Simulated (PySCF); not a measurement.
# doublet CH2BrFO2Si+ at 3 levels

Aim: a comparison of 3 runs (UHF/STO-3G, U-wB97M-V/def2-SVP, RPA@PBE/def2-SVP) of doublet CH2BrFO2Si+. 

Program for the calculation: PySCF 2.14.0.

## Step 1: The system as given

CH2BrFO2Si+ has 8 atoms, charge +1, and is taken as a doublet. As SMILES of the parent species, `O=CO[SiH](F)Br`. The shape is that of a PBE0-D4/def2-TZVP optimisation. That shape belongs to the parent species and isn't relaxed for this state.

Bond lengths: O1–C2 1.193 Å, C2–O3 1.341 Å, O3–Si4 1.667 Å, Si4–F5 1.580 Å, Si4–Br6 2.183 Å, C2–H7 1.098 Å, Si4–H8 1.466 Å. Angles: O1–C2–O3 124.2°, C2–O3–Si4 120.8°, O3–Si4–F5 103.0°, O3–Si4–Br6 110.9°, F5–Si4–Br6 108.7°, O1–C2–H7 125.0°, O3–C2–H7 110.8°, O3–Si4–H8 112.3°, F5–Si4–H8 109.4°, Br6–Si4–H8 112.1°.

## Step 2: The energy at UHF/STO-3G (run 1)

run.py reads:

```python
from pyscf import gto

molecule = gto.M(
    atom='''
O     -0.066700    -1.389300     1.332000
C      0.909900    -0.951300     0.804000
O      0.892600    -0.017800    -0.158000
Si    -0.549900     0.604100    -0.716800
F     -0.103800     1.472000    -1.959100
Br    -1.455900     1.923500     0.767600
H      1.939900    -1.254700     1.034400
H     -1.474000    -0.443600    -1.160000
''',
    verbose=3,
    charge=1,
    spin=1,
    max_memory=1860,
    basis='sto-3g',
)

myscf = molecule.UHF()
myscf.conv_tol = 1e-10
myscf.kernel()
if not myscf.converged:
    myscf = myscf.newton().run(myscf.mo_coeff, myscf.mo_occ)

e_final = myscf.e_tot
print('Final energy', e_final)
```

The run is started by

```
OMP_NUM_THREADS=1 python run.py
```

The log of the run:

```text
converged SCF energy = -3114.37877745305  <S^2> = 0.77290443  2S+1 = 2.0227748
Final energy -3114.378777453048
```

It took 1.3 s on 1 thread of Arm Neoverse V1, shared host; peak memory 0.12 GiB.

## Step 3: A single-point energy at U-wB97M-V/def2-SVP (run 2)

run.py reads:

```python
from pyscf import gto, dft

mol = gto.M(
    atom='''
O     -0.126045    -2.625397     2.517115
C      1.719462    -1.797696     1.519340
O      1.686770    -0.033637    -0.298577
Si    -1.039160     1.141584    -1.354556
F     -0.196154     2.781677    -3.702162
Br    -2.751252     3.634888     1.450554
H      3.665880    -2.371039     1.954733
H     -2.785456    -0.838283    -2.192082
''',
    unit='bohr',
    spin=1,
    max_memory=1860,
    verbose=3,
    charge=1,
    basis='def2-svp',
)

calc0 = dft.UKS(mol)
calc0.xc = 'wb97m-v'
calc0.grids.level = 5
calc0.conv_tol = 1e-10
calc0.nlcgrids.level = 1
calc0.kernel()
if not calc0.converged:
    calc0 = calc0.newton().run(calc0.mo_coeff, calc0.mo_occ)

etot = calc0.e_tot
print(f'total energy: {etot:.8f} hartree')
```

The run is started by

```
OMP_NUM_THREADS=1 python run.py
```

The log of the run:

```text
WARN: HOMO -0.376631679986108 >= LUMO -0.376631679986107

converged SCF energy = -3152.12221402161  <S^2> = 0.75986345  2S+1 = 2.0098392
total energy: -3152.12221402 hartree
```

Run time: 14 min. Hardware: 1 thread of Arm Neoverse V1, shared host; peak memory 0.7 GiB.

## Step 4: The energy at RPA@PBE/def2-SVP (run 3)

input.py reads:

```python
from pyscf import gto, dft
from pyscf.gw.urpa import URPA

mol = gto.M(
    atom='''
O     -0.066700    -1.389300     1.332000
C      0.909900    -0.951300     0.804000
O      0.892600    -0.017800    -0.158000
Si    -0.549900     0.604100    -0.716800
F     -0.103800     1.472000    -1.959100
Br    -1.455900     1.923500     0.767600
H      1.939900    -1.254700     1.034400
H     -1.474000    -0.443600    -1.160000
''',
    spin=1,
    charge=1,
    basis='def2-svp',
    verbose=4,
    max_memory=1860,
)

mf = dft.UKS(mol, xc='pbe')
mf.conv_tol = 1e-10
mf.grids.level = 5
mf.kernel()
if not mf.converged:
    mf = mf.newton().run(mf.mo_coeff, mf.mo_occ)

rpa = URPA(mf, frozen=18)
rpa.kernel()
e_exx = mf.to_hf().energy_tot(mf.make_rdm1())
energy = e_exx + rpa.e_corr
print('E = %.10f Eh' % energy)
```

The run is started by

```
OMP_NUM_THREADS=1 python input.py
```

The log of the run:

```text
PySCF version 2.14.0

[... 161 lines left out ...]
SCF not converged.
SCF energy = -3151.56152272147 after 50 cycles  <S^2> = 0.75220373  2S+1 = 2.0022025
[... 59 lines left out ...]
converged SCF energy = -3151.56152272893  <S^2> = 0.7522039  2S+1 = 2.0022027
[... 1 line left out ...]
******** <class 'pyscf.gw.urpa.URPA'> ********
nocc = (np.int64(23), np.int64(22)), nmo = (98, 98)
frozen orbitals 18
mem_avail = 1509.44  mem_blk = 0.11  auxlen = 409

******** <class 'pyscf.df.df.DF'> ********
auxbasis = auxmol.basis = {'Br': 'def2-svp-ri', 'Si': 'def2-svp-ri', 'H': 'def2-svp-ri', 'F': 'def2-svp-ri', 'O': 'def2-svp-ri', 'C': 'def2-svp-ri'}
Lowest orbital energy difference: ( 2.0397e-01,  2.0427e-03)
E(URPA) = -3150.61214400272  E_corr = -1.51708304092862  E_hf = -3149.09506096179
E = -3150.0934709471 Eh
```

Run time: 3.1 min. Hardware: 1 thread of Arm Neoverse V1, shared host; peak memory 0.92 GiB.

## Step 5: All runs side by side

```
run               level  integration grid  nlc grid  frozen core orbitals   energy (Eh)  HOMO energy (eV)  LUMO energy (eV)   ⟨S²⟩  wall time
  1          UHF/STO-3G                 –         –                     –  -3114.378777            -13.63             -4.57  0.773      1.3 s
  2  U-wB97M-V/def2-SVP                 5         1                     –  -3152.122214            -16.13            -11.59  0.760     14 min
  3    RPA@PBE/def2-SVP                 5         –                    18  -3150.093471            -13.51            -13.45  0.752    3.1 min
```

## Step 6: Results

| quantity | value |
| --- | --- |
| run 3: total energy | -3150.09347 Eh |
| run 3: HOMO energy (PBE Kohn–Sham orbitals) (highest over α and β) | -13.51 eV |
| run 3: LUMO energy (PBE Kohn–Sham orbitals) (lowest over α and β) | -13.45 eV |
| run 3: RPA correlation energy (valence) | -1517.1 mEh |
| run 3: ⟨S²⟩ | 0.752 |

What this shows: All runs together took 17 min, the longest 14 min.
